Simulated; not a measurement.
# NiPtC4N4: a trial structure relaxed, part 3 of 4

Aim: relax a trial structure of NiPtC4N4 and see where it ends.

DFT PBE, scalar-relativistic, plane waves, PAW. The steps go on from the part before.

## 4. Full relaxation

The end of the coarse run is made exact in the group found at a tolerance of 0.06 Å and reduced to its primitive cell.

Contents of input.yaml:

```yaml
crystal:
  lattice:
    - [5.8416819269, 0.0, 0.0]
    - [0.0, 5.8416819269, 0.0]
    - [0.0, 0.0, 5.8416819269]
  atoms:
    - { symbol: Ni, position: [0.5, 0.5, 0.5], spin: 1.6 }
    - { symbol: Pt, position: [0.0, 0.0, 0.0], spin: 0.61 }
    - { symbol: C, position: [0.1966954209, 0.1966954209, 0.1966954209] }
    - { symbol: C, position: [0.1966954209, 0.8033045791, 0.8033045791] }
    - { symbol: C, position: [0.8033045791, 0.1966954209, 0.8033045791] }
    - { symbol: C, position: [0.8033045791, 0.8033045791, 0.1966954209] }
    - { symbol: "N", position: [0.3130397391, 0.3130397391, 0.3130397391] }
    - { symbol: "N", position: [0.3130397391, 0.6869602609, 0.6869602609] }
    - { symbol: "N", position: [0.6869602609, 0.3130397391, 0.6869602609] }
    - { symbol: "N", position: [0.6869602609, 0.6869602609, 0.3130397391] }
basis:
  ecutwfc: 420
kpoints:
  mp_grid: { grid: [6, 6, 6] }
hamiltonian:
  xc: pbe
scf:
  occupations: { method: gaussian, width: 0.1 }
output:
  forces: true
  stress: true
  eigenvalues: true
  populations: true
  write_density: true
  write_potential: true
  elf: true
  volumetric_format: npy
magnetization:
  spin_polarized: true
relax:
  adjacent_minimum: "off"
  f_tol: 0.01
  max_steps: 80
  cell: { stress_tol: 0.05 }
```

Started as:

```bash
$ dft run input.yaml --threads 1 --pin off --max-ram 2560MiB --backend cpu --events-out ev --progress --plain --runs-dir out
```

Log:

```text
Warning: RAYON_NUM_THREADS=1 ignored (pool sized by the plan → 1); use --threads N
Engine: dft, x86_64-unknown-linux-gnu
Pseudopotentials: kind: paw
Pseudopotential: Ni, paw, valence charge 18, recommended cutoff 420 eV (normal), Ni.paw
Pseudopotential: Pt, paw, valence charge 18, recommended cutoff 420 eV (normal), Pt.paw
Pseudopotential: C, paw, valence charge 4, recommended cutoff 420 eV (normal), C.paw
Pseudopotential: N, paw, valence charge 5, recommended cutoff 420 eV (normal), N.paw
Functional definition: PBE
  parameter kappa = 0.804
  parameter beta = 0.06672455060314922
  exchange = pbe_x(kappa = kappa, mu = beta*pi^2/3)
  correlation = pbe_c(beta = beta)
Crystal: 10 atoms, lattice volume = 199.349 Å³
Basis set: ecut = 420 eV, 3887 PW (Γ), exchange–correlation on 80×80×80 points (8 copies of the dense FFT grid, shifted against one another)
Bands: 48, of which v1, the nominal top of the filled ones, is band 36 counted from 1 (35 counted from 0)
Symmetry: 24 space group operations
Space group: P-43m (ITA 215), of the structure as read, at distance tolerance 5.8e-5 Å
Magnetic group: BNS 215.70 (UNI 1572), of the structure as read, at distance tolerance 5.8e-5 Å
k-points: 20 of 216 (time reversal used)
Non-local potential: Ni, projectors of the file, l = 0: 3, l = 1: 2, l = 2: 3, l = 3: 1
Non-local potential: Pt, projectors of the file, l = 0: 3, l = 1: 2, l = 2: 2, l = 3: 1
Non-local potential: C, projectors of the file, l = 0: 2, l = 1: 2, l = 2: 1
Non-local potential: N, projectors of the file, l = 0: 2, l = 1: 2, l = 2: 1
PAW form: soft (Blöchl's): semilocal exchange-correlation on the pseudo side does not see the compensation charge
PAW one-centre angular grid: Ni, 590 points (default); XC on 64 Gauss nodes
PAW one-centre angular grid: Pt, 590 points (default); XC on 64 Gauss nodes
PAW one-centre angular grid: C, 110 points (default); XC on 64 Gauss nodes
PAW one-centre angular grid: N, 110 points (default); XC on 64 Gauss nodes
Initial density: superposition of atomic densities (chi_scale 0.1, normalization cell, long waves kept (reshape's long-wave potential 0.02 eV rms))
Starting moments: Σ|m| = 2.21 μB on 2 of 10 sites
Initial wavefunctions: pseudopotential atomic-orbital guess
Functional: x = pbe(κ = 0.804, μ = 0.2195149727645171), c = pbe(β = 0.06672455060314922)
SCF iter   1: F=—  HF=-20897.531981 eV  |F-HF|=—  |Δ(HF+E_count)|=         —  Δρ=7.99e-2 (↑5.32e-2 ↓7.99e-2)  dr2=3.32e1  dr2_m=6.97e-1  M=2.181 μB ∫|m|=2.187 μB  β_m=0.30  ethr=3.10e-3  ⟨swp⟩=6.4  Hψ=8228  notcnv=0
Mixer restart at iter 1: flushing history
preconditioner: auto → none  [metal: Δε(μ)=0.021 eV  Ē_g=11.214 eV  σ=0.100 eV  W_gap=0.12  n_scr=32 (ndim 8)  ℏωp=19.7 eV  f_vac=0.246  D(μ)=12.30/eV (n_scr^D=122)  sad-step TF]
SCF iter   2: F=—  HF=-20897.898103 eV  |F-HF|=—  |Δ(HF+E_count)|=   3.66e-1  Δρ=2.99e-2 (↑2.99e-2 ↓2.98e-2)  dr2=5.81e0  dr2_m=9.02e-2  M=2.734 μB ∫|m|=2.736 μB  β_m=0.34  ethr=3.10e-3  ⟨swp⟩=3.0  Hψ=4413  notcnv=0  defer=82
SCF iter   3: F=—  HF=-20896.181001 eV  |F-HF|=—  |Δ(HF+E_count)|=    1.72e0  Δρ=2.06e-2 (↑1.62e-2 ↓2.06e-2)  dr2=2.24e0  dr2_m=5.03e-2  M=2.725 μB ∫|m|=2.726 μB  β_m=0.38  ethr=3.10e-3  ⟨swp⟩=3.0  Hψ=4087  notcnv=0  defer=83
SCF iter   4: F=—  HF=-20896.078039 eV  |F-HF|=—  |Δ(HF+E_count)|=   1.03e-1  Δρ=1.07e-2 (↑8.13e-3 ↓1.07e-2)  dr2=4.89e-1  dr2_m=2.52e-2  M=2.907 μB ∫|m|=2.910 μB  β_m=0.36  ethr=3.10e-3  ⟨swp⟩=3.5  Hψ=3492  notcnv=0  defer=83
SCF iter   5: F=—  HF=-20895.980041 eV  |F-HF|=—  |Δ(HF+E_count)|=   9.80e-2  Δρ=1.06e-2 (↑3.17e-3 ↓1.06e-2)  dr2=2.98e-1  dr2_m=3.93e-2  M=2.989 μB ∫|m|=2.992 μB  β_m=0.36  ethr=6.80e-4  ⟨swp⟩=2.8  Hψ=3610  notcnv=0  defer=91
SCF iter   6: F=—  HF=-20895.974062 eV  |F-HF|=—  |Δ(HF+E_count)|=         —  Δρ=7.60e-3 (↑3.14e-3 ↓7.60e-3)  dr2=7.16e-2  dr2_m=4.83e-2  M=3.125 μB ∫|m|=3.129 μB  β_m=0.36  ethr=4.14e-4  ⟨swp⟩=2.1  Hψ=2530  notcnv=0  defer=91
Mixer restart at iter 6: flushing history
SCF iter   7: F=—  HF=-20895.985507 eV  |F-HF|=—  |Δ(HF+E_count)|=   1.14e-2  Δρ=6.08e-3 (↑3.09e-3 ↓6.08e-3)  dr2=2.08e-1  dr2_m=6.55e-3  M=3.016 μB ∫|m|=3.020 μB  β_m=0.28  ethr=9.94e-5  ⟨swp⟩=2.7  Hψ=3391  notcnv=0  defer=95
SCF iter   8: F=—  HF=-20895.989939 eV  |F-HF|=—  |Δ(HF+E_count)|=   4.43e-3  Δρ=7.62e-3 (↑2.60e-3 ↓7.62e-3)  dr2=6.48e-2  dr2_m=4.37e-2  M=3.232 μB ∫|m|=3.236 μB  β_m=0.10  ethr=9.94e-5  ⟨swp⟩=2.2  Hψ=3185  notcnv=0  defer=96
SCF iter   9: F=—  HF=-20895.994583 eV  |F-HF|=—  |Δ(HF+E_count)|=   4.64e-3  Δρ=4.79e-3 (↑2.66e-3 ↓4.79e-3)  dr2=1.47e-2  dr2_m=2.39e-2  M=3.233 μB ∫|m|=3.237 μB  β_m=0.10  ethr=9.00e-5  ⟨swp⟩=1.4  Hψ=2201  notcnv=0  defer=94
SCF iter  10: F=—  HF=-20896.005096 eV  |F-HF|=—  |Δ(HF+E_count)|=   1.05e-2  Δρ=2.51e-3 (↑2.33e-3 ↓2.51e-3)  dr2=6.64e-4  dr2_m=1.03e-2  M=3.328 μB ∫|m|=3.333 μB  β_m=0.21  ethr=2.04e-5  ⟨swp⟩=2.1  Hψ=2419  notcnv=0  defer=94
SCF iter  11: F=—  HF=-20896.012564 eV  |F-HF|=—  |Δ(HF+E_count)|=   7.47e-3  Δρ=1.04e-3 (↑8.64e-4 ↓1.04e-3)  dr2=3.27e-3  dr2_m=6.66e-4  M=3.567 μB ∫|m|=3.573 μB  β_m=0.33  ethr=9.22e-7  ⟨swp⟩=3.1  Hψ=4109  notcnv=0  defer=95
SCF iter  12: F=—  HF=-20896.012611 eV  |F-HF|=—  |Δ(HF+E_count)|=   4.62e-5  Δρ=4.25e-4 (↑3.47e-4 ↓4.25e-4)  dr2=2.75e-4  dr2_m=1.78e-4  M=3.631 μB ∫|m|=3.637 μB  β_m=0.40  ethr=9.22e-7  ⟨swp⟩=2.0  Hψ=3294  notcnv=0  defer=98
SCF iter  13: F=—  HF=-20896.012661 eV  |F-HF|=—  |Δ(HF+E_count)|=   4.99e-5  Δρ=2.58e-4 (↑1.74e-4 ↓2.58e-4)  dr2=6.05e-5  dr2_m=7.27e-5  M=3.649 μB ∫|m|=3.655 μB  β_m=0.54  ethr=3.82e-7  ⟨swp⟩=2.2  Hψ=2767  notcnv=0  defer=97
SCF iter  14: F=—  HF=-20896.012793 eV  |F-HF|=—  |Δ(HF+E_count)|=   1.32e-4  Δρ=1.03e-4 (↑4.57e-5 ↓1.03e-4)  dr2=2.47e-5  dr2_m=8.57e-6  M=3.672 μB ∫|m|=3.678 μB  β_m=0.70  ethr=8.41e-8  ⟨swp⟩=2.0  Hψ=3256  notcnv=0  defer=98
SCF iter  15: F=—  HF=-20896.012810 eV  |F-HF|=—  |Δ(HF+E_count)|=   1.69e-5  Δρ=1.66e-5 (↑1.55e-5 ↓1.66e-5)  dr2=1.51e-6  dr2_m=2.20e-7  M=3.682 μB ∫|m|=3.688 μB  β_m=0.70  ethr=3.43e-8  ⟨swp⟩=2.1  Hψ=2821  notcnv=0  defer=98
SCF iter  16: F=—  HF=-20896.012811 eV  |F-HF|=—  |Δ(HF+E_count)|=   7.54e-7  Δρ=1.01e-5 (↑6.78e-6 ↓1.01e-5)  dr2=4.12e-7  dr2_m=1.66e-8  M=3.684 μB ∫|m|=3.690 μB  β_m=0.69  ethr=2.09e-9  ⟨swp⟩=2.0  Hψ=3046  notcnv=0  defer=98
SCF iter  17: F=—  HF=-20896.012811 eV  |F-HF|=—  |Δ(HF+E_count)|=   2.62e-8  Δρ=5.48e-6 (↑1.40e-6 ↓5.48e-6)  dr2=4.81e-8  dr2_m=1.74e-8  M=3.684 μB ∫|m|=3.690 μB  β_m=0.74  ethr=5.72e-10  ⟨swp⟩=2.2  Hψ=2457  notcnv=0  defer=98
SCF iter  18: F=-20896.012811 eV  HF=-20896.012811 eV  |F-HF|=6.09e-9  |Δ(HF+E_count)|=   2.80e-9  Δρ=9.98e-7 (↑9.98e-7 ↓8.97e-7)  dr2=7.06e-9  dr2_m=1.18e-9  M=3.684 μB ∫|m|=3.690 μB  ethr=6.69e-11  ⟨swp⟩=14.3  Hψ=12830  notcnv=0
SCF 1 converged in 18 iterations: F = -20896.012811 eV  dr2 = 7.06e-9
relax step   1: F+E_penalty+E_count = -20896.01281061 eV  Δ(F+E_penalty+E_count) = +0.000e0 eV  max|allowed force component| = 9.203e-3 eV/Å  Δτ_max = 0.0000 Å  P = -0.056 GPa  Ω = 199.349 Å³  (18 SCF iters, dr2 threshold 1.00e-7 eV, accepted)
[... 17 lines left out ...]
relax step   2: F+E_penalty+E_count = -20896.01301276 eV  Δ(F+E_penalty+E_count) = -2.022e-4 eV  max|allowed force component| = 7.898e-3 eV/Å  Δτ_max = 0.0005 Å  P = -0.028 GPa  Ω = 199.272 Å³  energy of the carried Pulay correction = +1.447e-4 eV  (10 SCF iters, dr2 threshold 7.88e-9 eV, accepted)
[... 13 lines left out ...]
relax step   3: F+E_penalty+E_count = -20896.01284044 eV  Δ(F+E_penalty+E_count) = +1.723e-4 eV  max|allowed force component| = 7.923e-3 eV/Å  Δτ_max = 0.0000 Å  P = -0.029 GPa  Ω = 199.272 Å³  stress off target by 2.90e-2 GPa  SCF on the basis re-selected at this cell (its energy is not comparable with the rows above)  (8 SCF iters)
basis re-selected at this cell: Δ(F+E_penalty+E_count) = +1.723e-4 eV, ΔP = -0.001 GPa vs the last step (what re-selecting the basis moved, of the pressure what is left beyond the Pulay correction that the steps carried, after the strain that the cell walked since its last selection, with what the two solves' SCF thresholds leave and, on support functions, any second-order correction that the steps lacked; it is no measure of the basis error at this ecutwfc). This SCF's stress stands 2.90e-2 GPa from its target on what of the cell is left free (relax.cell.stress_tol is 5.00e-2 GPa) and its largest allowed force component is 7.92e-3 eV/Å (relax.f_tol is 1.00e-2 eV/Å): within both
SCF converged after 8 iterations
Magnetization: 3.6822 μB (37.8411 up, 34.1589 down)
Absolute magnetization: 3.6882 μB (∫|ρ↑−ρ↓|, with the PAW one-centre terms)
Spin contamination: 0.0284 ħ² per cell (⟨S²⟩ above its minimum at these occupations)
Per-site moments (μB) at R_I (Å): [(1.4529737366406001, 0.7800226312784758), (0.5463158484863075, 0.8210235250440305), (0.030953767681195454, 0.48554241284013944), (0.030953767681195427, 0.48554241284013944), (0.03095376768119549, 0.48554241284013944), (0.030953767681195465, 0.48554241284013944), (0.07198429107962444, 0.48554241284013944), (0.07198429107962442, 0.48554241284013944), (0.07198429107962442, 0.48554241284013944), (0.07198429107962451, 0.48554241284013944)]
Free energy (F): -20896.012840 eV
Harris-Foulkes:  -20896.012840 eV  (|F-HF|=5.46e-11)
Internal energy: -20895.980455 eV  (E = F + TS)
E sigma→0 (E₀):  -20895.996648 eV
Entropy (-TS):   -0.032386 eV (-3.239 meV/atom)
Fermi energy:    1.380759 eV
--- Per-component energies (eV) ---
  E_band       = -1343.198203
  E_kinetic    = 1760.311696
  E_local      = -11944.199432  (includes V_loc(G=0)·N_el)
  E_nonlocal   = 1131.080165
  E_hartree    = 4772.575305
  E_xc         = -761.258284
  E_vxc        = -930.696601  (∫ρ·V_xc dr)
  E_paw        = -11983.572191  (= ΣΔE_a)
  E_vpaw       = -904.846456  (= ΣTr[D̂ρ^β])
  E_aug_tail   = 0.001086  (compensation charges beyond the density's cutoff)
  E_ewald      = -3870.918801
  E_smearing   = -0.032386  (= −TS)
  E_closure    = 0.000000  (closes the sum)
  Σ components = -20896.012840   (vs F -20896.012840, Δ=0.00e0)
--- Forces (eV/Å), atoms counted from 1 ---
  atom   1  Ni    -0.00000000     0.00000000    -0.00000000
  atom   2  Pt     0.00000000    -0.00000000     0.00000000
  atom   3  C      0.00045932     0.00045932     0.00045932
  atom   4  C      0.00045932    -0.00045932    -0.00045932
  atom   5  C     -0.00045932     0.00045932    -0.00045932
  atom   6  C     -0.00045932    -0.00045932     0.00045932
  atom   7  N      0.00792334     0.00792334     0.00792334
  atom   8  N      0.00792334    -0.00792334    -0.00792334
  atom   9  N     -0.00792334     0.00792334    -0.00792334
  atom  10  N     -0.00792334    -0.00792334     0.00792334
  max |Σ_I F_I| component: 5.55e-17 eV/Å
--- Stress (GPa, compression-positive) ---
       -0.028984       0.000000      -0.000000
        0.000000      -0.028984       0.000000
       -0.000000      -0.000000      -0.028984
  P = ⅓ Tr σ = -0.0290 GPa (-0.290 kbar)
--- Band table (eV; the first three rows and the last of 40) ---
  k-point 0 ↑: bands = ["-103.4440", "-97.8794", "-63.7940", "-63.7940", "-63.7940", "-52.1118", "-52.1118", "-52.1118", "-16.1218", "-15.9655", "-15.9655", "-15.9655", "-7.3200", "-6.3488", "-6.3488", "-6.3488", "-5.2922", "-4.6353", "-4.6353", "-4.6353", "-3.5372", "-3.5372", "-2.4765", "-2.4765", "-2.4765", "-1.8818", "-1.8818", "-1.8818", "-1.8224", "-1.8224", "-0.1547", "-0.1547", "-0.1167", "-0.1167", "-0.1167", "0.7954", "0.7954", "0.7954", "6.2347", "6.2347", "6.2347", "6.7287", "6.7287", "6.7287", "6.7474", "6.7474", "7.0660", "9.8516"]
[... 3 lines left out ...]
--- Relaxed structure (2 steps of the walk, 2 accepted, 1 SCFs on fresh bases) ---
  F+E_penalty+E_count = -20896.01284044 eV   max|allowed force component| = 7.923e-3 eV/Å   (the final SCF, on the basis selected at the relaxed cell)
  cell:  # Å, volume = 199.2722 Å³
    - [5.840933198031757, 3.2901303216615278e-34, 9.62964972193618e-34]
    - [3.2901303216615278e-34, 5.840933198031757, 1.0271626370065257e-33]
    - [9.62964972193618e-34, 1.0271626370065257e-33, 5.840933198031757]
  atoms:
    - { symbol: Ni, position: [0.5, 0.5, 0.5] }
    - { symbol: Pt, position: [1.855976046030653e-21, 3.7119520920607506e-21, -3.711952092060822e-21] }
    - { symbol: C, position: [0.19673823991413641, 0.19673823991413641, 0.19673823991413641] }
    - { symbol: C, position: [0.19673823991413641, 0.8032617600858635, 0.8032617600858635] }
    - { symbol: C, position: [0.8032617600858635, 0.19673823991413641, 0.8032617600858635] }
    - { symbol: C, position: [0.8032617600858635, 0.8032617600858635, 0.19673823991413641] }
    - { symbol: N, position: [0.31308662311144997, 0.31308662311144997, 0.31308662311144997] }
    - { symbol: N, position: [0.31308662311144997, 0.68691337688855, 0.68691337688855] }
    - { symbol: N, position: [0.68691337688855, 0.31308662311144997, 0.68691337688855] }
    - { symbol: N, position: [0.68691337688855, 0.68691337688855, 0.31308662311144997] }
--- Löwdin populations: 10 sites ---
  site symbol       q [e]    m [muB]
     0     Ni     16.8248     1.4682
     1     Pt     16.8826     0.7577
     2      C      4.1062     0.1457
     3      C      4.1062     0.1457
     4      C      4.1062     0.1457
     5      C      4.1062     0.1457
     6      N      5.2896     0.1851
     7      N      5.2896     0.1851
     8      N      5.2896     0.1851
     9      N      5.2896     0.1851
  spilling = 0.009851 (of n_electrons = 72.000000)
```

Run time: 2.6 min. Hardware: 1 thread of Intel Xeon Platinum 8375C at 2.90GHz (Ice Lake), shared host; peak memory 0.69 GiB.

Step by step:

```
step  energy from step 1 (eV/cell)  largest force component (eV/Å)  pressure (GPa)  volume (Å³)
   1                        0.0000                          0.0092           -0.06       199.35
   2                       -0.0002                          0.0079           -0.03       199.27
   3                        0.0000                          0.0079           -0.03       199.27
```

Step 1 is the start. Step 3 repeats the geometry before it on a plane-wave basis chosen anew for that cell, so its energy need not be comparable with the rows above.

|  | before | after | change |
| --- | --- | --- | --- |
| a (Å) | 5.842 | 5.841 | 0.0 % |
| b (Å) | 5.842 | 5.841 | 0.0 % |
| c (Å) | 5.842 | 5.841 | 0.0 % |
| volume (Å³/atom) | 19.93 | 19.93 | 0.0 % |
| shortest distance (Å) | 1.177 | 1.177 | 0.0 % |
| space group (0.01 Å) | P-43m | P-43m | same |

The run keeps the 24 symmetry operations of the start, so it could not have lowered the symmetry.

Per atom:

| atom | moment in the atom's sphere (μB) | Löwdin electrons |
| --- | --- | --- |
| Ni1 | 1.45 | 16.82 |
| Pt2 | 0.55 | 16.88 |
| C3 | 0.03 | 4.11 |
| C4 | 0.03 | 4.11 |
| C5 | 0.03 | 4.11 |
| C6 | 0.03 | 4.11 |
| N7 | 0.07 | 5.29 |
| N8 | 0.07 | 5.29 |
| N9 | 0.07 | 5.29 |
| N10 | 0.07 | 5.29 |

The Löwdin counts miss 0.71 of the 72 electrons, which the atomic orbitals do not span, so they are no charges.

Density in a lattice plane of the grid's cell (edges 5.84 and 5.84 Å, at 0.197 of the third edge), which holds C.

Ten even steps from '0' (0.01 e/Å³) to '9' (2.16 e/Å³):
```
111000000000000001122222
110000000000000012345432
100000000000000124678642
000000000000000236887642
000000000000001358986421
000000000000001357764210
000000000000001244432100
000000000000000122110000
000000000000000000000000
000000000000000000000000
000000000000000000000000
000001122100000000000000
000123444210000000000000
001246775310000000000000
012468985310000000000000
024678863200000000000000
124687642100000000000000
123454321000000000000001
122222110000000000000011
211110000000000000001111
```
Columns run along the first of these edges and rows up along the second, over one cell in 24 and 20 even steps from the bottom left corner. Atoms in the plane (fractional): C at (0.20, 0.20), C at (0.80, 0.80).

ELF in the same plane.

Ten even steps from '0' (0.00) to '9' (0.85):
```
333333321000001357898753
333332110000013567899985
533322100000135687536997
643221000000256898401698
632110000001467899744688
421000000001468899998776
210000000001368899988654
000000000000257888876532
000000111000024677654210
000013444310001344431000
001245677642000011100000
023567888875200000000000
245688999886310000000001
467789999886410000000012
688644799876410000001123
689610489865200000012234
579963578653100000122333
358999876531000001123333
335789875310000012333333
333456643100000134665433
```
Columns run along the first of these edges and rows up along the second, over one cell in 24 and 20 even steps from the bottom left corner. Atoms in the plane (fractional): C at (0.20, 0.20), C at (0.80, 0.80).

Both are smooth fields of the valence electrons: close to the nuclei they are not physical.

Spin density (up less down) in a lattice plane of the grid's cell (edges 5.84 and 5.84 Å, at 0.197 of the third edge), which holds C.

Ten even steps from ' ' (0.00 e/Å³) to '@' (0.10 e/Å³):
```
..::----::..                        ..::::......
::----::::..                      ..::==++--....
::::::::..                          ::**@@##--::
........                        ....::==****==::
..                            ..::--==--..::::..
                            ..::------..        
                            ..::::::::..        
                              ........          
                                                
                                                
                                                
            ........                            
          ..::::::::..                          
          ..------::..                          
....::::..--==--::..                            
..::==****==::....                        ......
::::--##@@**::                          ..::::::
::....--++==::..                      ..::::----
........::::..                        ..::----::
  ..::::::....                      ....::::::..
```
Columns run along the first of these edges and rows up along the second, over one cell in 24 and 20 even steps from the bottom left corner. Atoms in the plane (fractional): C at (0.20, 0.20), C at (0.80, 0.80).

The highest ELF values outside the cores: 0.88 in the shell around N, 0.5 Å from N; 0.88 in the shell around C, 0.6 Å from C; 0.86 between the atoms, 0.7 Å from N.

(Continued in part 4 of 4.)
